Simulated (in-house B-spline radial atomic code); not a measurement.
# Db⁵⁵⁺: excited configurations

Wanted: excitation energies of Db⁵⁵⁺ as differences of total energies (ΔSCF).

The numbers are computed with in-house B-spline radial atomic code version 1 (Dirac-Hartree-Fock, average of configuration, Fermi nucleus, basis-set limit), except any that are marked as measured or tabulated.

## 1. The system

| Property | Result |
| --- | --- |
| element | dubnium (Z = 105) |
| charge | +55 |
| electrons | 50 |
| configuration | [Kr] 4d10 4f4 |
| Hamiltonian | Dirac-Coulomb |
| nucleus | Fermi, rms radius 5.960 fm |

The outer shells:

[Kr] 4d10 4f4
```
[Kr] core
4d [↑↓][↑↓][↑↓][↑↓][↑↓]
4f [↑ ][↑ ][↑ ][↑ ][  ][  ][  ]
```

The boxes draw the filling by Hund's rule, which heavy ions in jj coupling don't follow; these runs average over all states of the configuration.

The configuration is taken from the isoelectronic series, and need not be the lowest at this charge.

Input settings:

```ini
Z = 105
electrons = 50.0
configuration = [Kr] 4d10 4f4
hamiltonian = dirac
method = hf
spin_polarised = False
nucleus = fermi
rms_radius = 5.959947587995139
mass_number = 268
atomic_mass = 268.125669
speed_of_light = 137.035999084
```

This reference run was done before. Its total energy is -37555.296231 hartree, and its levels are (the highest eight at most):

```csv
orbital,occupation,energy (eV),<r> (bohr)
3d5/2,6,-7909.80,0.1184
4s1/2,2,-4863.97,0.2467
4p1/2,2,-4647.82,0.2420
4p3/2,4,-4069.78,0.2746
4d3/2,4,-3737.50,0.2635
4d5/2,6,-3632.26,0.2723
4f5/2,1.71429,-3251.44,0.2458
4f7/2,2.28571,-3219.42,0.2497
```

## 2. [Kr] 4d9 4f4 6p1

Settings: those of step 1 with these lines changed.

```diff
@@ -2,3 +2,3 @@
 electrons = 50.0
-configuration = [Kr] 4d10 4f4
+configuration = [Kr] 4d9 4f4 6p1
 hamiltonian = dirac
```

Main fields of the result record, rounded:

```text
status: converged
scf [iteration, energy, orbital gradient]:
  - [1, -37321.4662955, 12.7]
  - [2, -37472.1009975, 1.61]
  - [3, -37476.5485783, 0.649]
  - [4, -37477.29092, 0.26]
  - [5, -37477.4328831, 0.0542]
  - [6, -37477.4381376, 0.000628]
  - [7, -37477.4381384, 1.06e-05]
  - [8, -37477.4381384, 7.25e-08]
energy [hartree]: {"total": -37477.4381384, "kinetic": 50752.5860688, "nuclear": -95639.345786, "coulomb": 7880.32386624, "exact_exchange": -471.002287426}
breit [hartree]: {"gaunt": 67.16792, "retardation": -6.841101, "frequency_dependence": -1.901895}
qed [hartree]: {"self_energy": 61.98038, "uehling": -19.43245, "wichmann_kroll": 1.176751}
recoil [hartree]: 0.04147526
total_with_corrections [hartree]: -37375.2470535
orbitals [hartree, bohr; first row names the columns]:
  - ["name", "occ", "eps", "<r>"]
  - ["1s1/2", 2.0, -6059.0515, 0.01106]
  - ["2s1/2", 2.0, -1285.0009, 0.045447]
  - ["2p1/2", 2.0, -1248.1296, 0.035971]
  - ["2p3/2", 4.0, -969.51154, 0.048094]
  - ["3s1/2", 2.0, -415.50517, 0.1187]
  - ["3p1/2", 2.0, -398.64263, 0.11049]
  - ["3p3/2", 4.0, -330.72356, 0.13137]
  - ["3d3/2", 4.0, -305.26028, 0.11255]
  - ["3d5/2", 6.0, -292.79619, 0.11843]
  - ["4s1/2", 2.0, -180.29355, 0.24609]
  - ["4p1/2", 2.0, -172.33298, 0.24134]
  - ["4p3/2", 4.0, -150.95487, 0.27376]
  - ["4d3/2", 3.6, -138.892, 0.26235]
  - ["4d5/2", 5.4, -134.99324, 0.27108]
  - ["4f5/2", 1.7143, -121.06917, 0.24452]
  - ["4f7/2", 2.2857, -119.88018, 0.24837]
  - ["6p1/2", 0.33333, -59.986365, 0.6874]
  - ["6p3/2", 0.66667, -55.644972, 0.74212]
sum_r [bohr^k]: {"-1": 911.3146, "1": 8.710912, "2": 2.52998}
energy_minus_base [hartree]: 77.8580922
energy_minus_base_with_corrections [hartree]: 77.7915986
```

It took 0.91 s on 1 thread, shared host.

energy_minus_base is the energy less that of the reference run.

## 3. Run with [Kr] 4d9 4f4 8s1

Settings: those of step 2 with these lines changed.

```diff
@@ -2,3 +2,3 @@
 electrons = 50.0
-configuration = [Kr] 4d9 4f4 6p1
+configuration = [Kr] 4d9 4f4 8s1
 hamiltonian = dirac
```

Result record:

```text
status: converged
scf [iteration, energy, orbital gradient]:
  - [1, -37295.3148763, 12.7]
  - [2, -37446.8525583, 1.61]
  - [3, -37451.1303835, 0.651]
  - [4, -37451.8506425, 0.262]
  - [5, -37451.9902962, 0.0536]
  - [6, -37451.9952209, 0.000623]
  - [7, -37451.9952217, 1.26e-05]
  - [8, -37451.9952217, 1.18e-07]
energy [hartree]: {"total": -37451.9952217, "kinetic": 50726.3185644, "nuclear": -95552.9306468, "coulomb": 7845.34295972, "exact_exchange": -470.726098984}
breit [hartree]: {"gaunt": 67.12141, "retardation": -6.833285, "frequency_dependence": -1.898388}
qed [hartree]: {"self_energy": 61.99239, "uehling": -19.43839, "wichmann_kroll": 1.177043}
recoil [hartree]: 0.04147362
total_with_corrections [hartree]: -37349.8329746
orbitals [hartree, bohr; first row names the columns]:
  - ["name", "occ", "eps", "<r>"]
  - ["1s1/2", 2.0, -6059.9077, 0.01106]
  - ["2s1/2", 2.0, -1285.7983, 0.045446]
  - ["2p1/2", 2.0, -1248.9312, 0.03597]
  - ["2p3/2", 4.0, -970.29688, 0.048092]
  - ["3s1/2", 2.0, -416.23583, 0.11869]
  - ["3p1/2", 2.0, -399.37055, 0.11049]
  - ["3p3/2", 4.0, -331.43875, 0.13136]
  - ["3d3/2", 4.0, -305.99112, 0.11254]
  - ["3d5/2", 6.0, -293.52305, 0.11841]
  - ["4s1/2", 2.0, -180.95049, 0.24602]
  - ["4p1/2", 2.0, -172.98462, 0.24128]
  - ["4p3/2", 4.0, -151.59075, 0.27368]
  - ["4d3/2", 3.6, -139.53958, 0.26222]
  - ["4d5/2", 5.4, -135.63656, 0.27094]
  - ["4f5/2", 1.7143, -121.72677, 0.24437]
  - ["4f7/2", 2.2857, -120.536, 0.24822]
  - ["8s1/2", 1.0, -31.647492, 1.3295]
sum_r [bohr^k]: {"-1": 910.4918, "1": 9.313888, "2": 3.910409}
energy_minus_base [hartree]: 103.301009
energy_minus_base_with_corrections [hartree]: 103.205678
```

It took 0.92 s on 1 thread, shared host.

Radial density 4πr²n(r) and radial functions P(r) = rR(r):

```csv
r (bohr),4πr²n,4d5/2,4f7/2,8s1/2
0.00132,65.67,0.0002,0.0000,0.1438
0.00203,99.10,0.0005,0.0000,0.1704
0.00312,137.6,0.0017,0.0000,0.1878
0.00479,169.4,0.0056,0.0001,0.1816
0.00736,177.6,0.0180,0.0003,0.1301
0.0113,160.0,0.0545,0.0014,0.0146
0.0174,155.5,0.1550,0.0064,-0.1525
0.0267,194.9,0.3913,0.0275,-0.2699
0.0411,201.3,0.8349,0.1071,-0.1532
0.0632,170.3,1.3295,0.3549,0.2243
0.0971,202.1,1.1769,0.9344,0.3210
0.149,123.9,-0.3479,1.7802,-0.2983
0.229,111.5,-2.0621,2.1529,-0.2248
0.353,50.13,-1.6513,1.3374,0.5762
0.542,2.458,-0.3651,0.3092,-0.6669
0.833,0.5324,-0.0141,0.0152,0.7276
1.28,0.7074,0.0000,0.0001,-0.8410
1.97,0.2251,0.0000,0.0000,-0.4744
3.03,2.273e-05,0.0000,0.0000,-0.0048
4.65,6.896e-09,0.0000,0.0000,-0.0001
```

Clear maxima of the radial density (full grid of the record): 0.0074, 0.033, 0.097, 0.23, 0.83, 1.6 bohr.

## 4. Run with [Kr] 4d10 4f3 6s1

Settings: those of step 3 with these lines changed.

```diff
@@ -2,3 +2,3 @@
 electrons = 50.0
-configuration = [Kr] 4d9 4f4 8s1
+configuration = [Kr] 4d10 4f3 6s1
 hamiltonian = dirac
```

Result record:

```text
status: converged
scf [iteration, energy, orbital gradient]:
  - [1, -37348.2555817, 10.6]
  - [2, -37493.9404434, 1.39]
  - [3, -37497.7523635, 0.562]
  - [4, -37498.4021007, 0.231]
  - [5, -37498.5306672, 0.0414]
  - [6, -37498.5348684, 0.000488]
  - [7, -37498.5348689, 1.33e-05]
  - [8, -37498.5348689, 1.32e-07]
energy [hartree]: {"total": -37498.5348689, "kinetic": 50788.0997666, "nuclear": -95695.7474006, "coulomb": 7883.29976008, "exact_exchange": -474.18699499}
breit [hartree]: {"gaunt": 67.26943, "retardation": -6.853134, "frequency_dependence": -1.898776}
qed [hartree]: {"self_energy": 62.03348, "uehling": -19.45004, "wichmann_kroll": 1.177685}
recoil [hartree]: 0.04155557
total_with_corrections [hartree]: -37396.2146722
orbitals [hartree, bohr; first row names the columns]:
  - ["name", "occ", "eps", "<r>"]
  - ["1s1/2", 2.0, -6058.6577, 0.01106]
  - ["2s1/2", 2.0, -1284.7646, 0.045452]
  - ["2p1/2", 2.0, -1247.8288, 0.035976]
  - ["2p3/2", 4.0, -969.2838, 0.048103]
  - ["3s1/2", 2.0, -415.62176, 0.11871]
  - ["3p1/2", 2.0, -398.71151, 0.11052]
  - ["3p3/2", 4.0, -330.82708, 0.1314]
  - ["3d3/2", 4.0, -305.32841, 0.11245]
  - ["3d5/2", 6.0, -292.88056, 0.11831]
  - ["4s1/2", 2.0, -180.4398, 0.24596]
  - ["4p1/2", 2.0, -172.48673, 0.24126]
  - ["4p3/2", 4.0, -151.07787, 0.27363]
  - ["4d3/2", 4.0, -138.89183, 0.26235]
  - ["4d5/2", 6.0, -134.98499, 0.2711]
  - ["4f5/2", 1.2857, -121.21995, 0.24428]
  - ["4f7/2", 1.7143, -120.0264, 0.24814]
  - ["6s1/2", 1.0, -61.957178, 0.68174]
sum_r [bohr^k]: {"-1": 911.8523, "1": 8.687261, "2": 2.473249}
energy_minus_base [hartree]: 56.7613617
energy_minus_base_with_corrections [hartree]: 56.82398
```

Run time: 0.78 s. Hardware: 1 thread, shared host.

## 5. Configuration [Kr] 4d10 4f3 8p1

Settings: those of step 4 with these lines changed.

```diff
@@ -2,3 +2,3 @@
 electrons = 50.0
-configuration = [Kr] 4d10 4f3 6s1
+configuration = [Kr] 4d10 4f3 8p1
 hamiltonian = dirac
```

Result record:

```text
status: converged
scf [iteration, energy, orbital gradient]:
  - [1, -37315.4612563, 10.7]
  - [2, -37461.7710755, 1.39]
  - [3, -37465.6214395, 0.562]
  - [4, -37466.2772136, 0.23]
  - [5, -37466.4067836, 0.0416]
  - [6, -37466.4110421, 0.000499]
  - [7, -37466.4110426, 1.26e-05]
  - [8, -37466.4110426, 6.57e-08]
energy [hartree]: {"total": -37466.4110426, "kinetic": 50742.0365819, "nuclear": -95577.6173592, "coulomb": 7843.00156475, "exact_exchange": -473.831830087}
breit [hartree]: {"gaunt": 67.23378, "retardation": -6.848704, "frequency_dependence": -1.90121}
qed [hartree]: {"self_energy": 61.97828, "uehling": -19.43082, "wichmann_kroll": 1.176635}
recoil [hartree]: 0.04149283
total_with_corrections [hartree]: -37364.1615872
orbitals [hartree, bohr; first row names the columns]:
  - ["name", "occ", "eps", "<r>"]
  - ["1s1/2", 2.0, -6059.6101, 0.01106]
  - ["2s1/2", 2.0, -1285.6443, 0.045452]
  - ["2p1/2", 2.0, -1248.737, 0.035975]
  - ["2p3/2", 4.0, -970.17547, 0.048102]
  - ["3s1/2", 2.0, -416.44372, 0.11871]
  - ["3p1/2", 2.0, -399.55568, 0.11051]
  - ["3p3/2", 4.0, -331.65746, 0.13138]
  - ["3d3/2", 4.0, -306.17097, 0.11244]
  - ["3d5/2", 6.0, -293.71936, 0.11829]
  - ["4s1/2", 2.0, -181.18366, 0.24593]
  - ["4p1/2", 2.0, -173.25284, 0.24118]
  - ["4p3/2", 4.0, -151.82503, 0.2735]
  - ["4d3/2", 4.0, -139.64812, 0.26222]
  - ["4d5/2", 6.0, -135.73629, 0.27095]
  - ["4f5/2", 1.2857, -121.98772, 0.24412]
  - ["4f7/2", 1.7143, -120.79202, 0.24797]
  - ["8p1/2", 0.33333, -30.914143, 1.344]
  - ["8p3/2", 0.66667, -29.289908, 1.4194]
sum_r [bohr^k]: {"-1": 910.7267, "1": 9.396891, "2": 4.123589}
energy_minus_base [hartree]: 88.885188
energy_minus_base_with_corrections [hartree]: 88.877065
```

Wall time 0.91 s (1 thread, shared host).

## 6. Configuration [Kr] 4d9 4f4 5g1

Settings: those of step 5 with these lines changed.

```diff
@@ -2,3 +2,3 @@
 electrons = 50.0
-configuration = [Kr] 4d10 4f3 8p1
+configuration = [Kr] 4d9 4f4 5g1
 hamiltonian = dirac
```

Result record:

```text
status: converged
scf [iteration, energy, orbital gradient]:
  - [1, -37329.2496715, 12.7]
  - [2, -37480.2130497, 1.61]
  - [3, -37484.6903627, 0.649]
  - [4, -37485.4352968, 0.261]
  - [5, -37485.5775879, 0.0534]
  - [6, -37485.5828398, 0.000559]
  - [7, -37485.5828405, 1.63e-05]
  - [8, -37485.5828405, 2.47e-07]
energy [hartree]: {"total": -37485.5828405, "kinetic": 50753.3820215, "nuclear": -95680.0146848, "coulomb": 7912.27369629, "exact_exchange": -471.223873504}
breit [hartree]: {"gaunt": 67.10093, "retardation": -6.831269, "frequency_dependence": -1.898499}
qed [hartree]: {"self_energy": 61.96937, "uehling": -19.43091, "wichmann_kroll": 1.176627}
recoil [hartree]: 0.04152538
total_with_corrections [hartree]: -37383.4550692
orbitals [hartree, bohr; first row names the columns]:
  - ["name", "occ", "eps", "<r>"]
  - ["1s1/2", 2.0, -6058.6254, 0.01106]
  - ["2s1/2", 2.0, -1284.4635, 0.045445]
  - ["2p1/2", 2.0, -1247.6124, 0.035969]
  - ["2p3/2", 4.0, -968.96355, 0.048091]
  - ["3s1/2", 2.0, -414.84309, 0.11868]
  - ["3p1/2", 2.0, -397.98854, 0.11048]
  - ["3p3/2", 4.0, -330.04582, 0.13135]
  - ["3d3/2", 4.0, -304.60924, 0.11253]
  - ["3d5/2", 6.0, -292.13772, 0.11841]
  - ["4s1/2", 2.0, -179.5721, 0.24615]
  - ["4p1/2", 2.0, -171.61227, 0.24142]
  - ["4p3/2", 4.0, -150.25215, 0.27393]
  - ["4d3/2", 3.6, -138.19883, 0.26251]
  - ["4d5/2", 5.4, -134.3048, 0.27128]
  - ["4f5/2", 1.7143, -120.3755, 0.24471]
  - ["4f7/2", 2.2857, -119.18728, 0.24859]
  - ["5g7/2", 0.44444, -65.317522, 0.45248]
  - ["5g9/2", 0.55556, -65.180312, 0.45446]
sum_r [bohr^k]: {"-1": 911.7019, "1": 8.443686, "2": 2.172195}
energy_minus_base [hartree]: 69.7133901
energy_minus_base_with_corrections [hartree]: 69.583583
```

It took 1 s on 1 thread, shared host.

## 7. All configurations in order

| net move | configuration | energy above the reference (eV) | with Breit, QED, recoil (eV) | largest <r> (bohr) |
| --- | --- | --- | --- | --- |
| 4f → 6s | [Kr] 4d10 4f3 6s1 | 1544.56 | 1546.26 | 0.682 |
| 4d → 5g | [Kr] 4d9 4f4 5g1 | 1897.00 | 1893.47 | 0.454 |
| 4d → 6p | [Kr] 4d9 4f4 6p1 | 2118.63 | 2116.82 | 0.742 |
| 4f → 8p | [Kr] 4d10 4f3 8p1 | 2418.69 | 2418.47 | 1.42 |
| 4d → 8s | [Kr] 4d9 4f4 8s1 | 2810.96 | 2808.37 | 1.33 |

Quantum defects of the promoted electron, δ = n − ζ/√(−2ε) with ζ = 56 and ε its orbital energy in hartree:

| promotion | δ |
| --- | --- |
| 4f → 6s | 0.969 |
| 4d → 5g | 0.098 |
| 4d → 6p | 0.759 |
| 4f → 8p | 0.750 |
| 4d → 8s | 0.961 |

What this shows: The lowest of them is 4f → 6s at 1544.56 eV and the highest 4d → 8s at 2810.96 eV. Of those tabulated, the defect is largest for 6s (0.97) and least for 5g (0.10); at this charge much of the defect is relativistic. These are averages over configurations, without correlation, not spectroscopic levels.
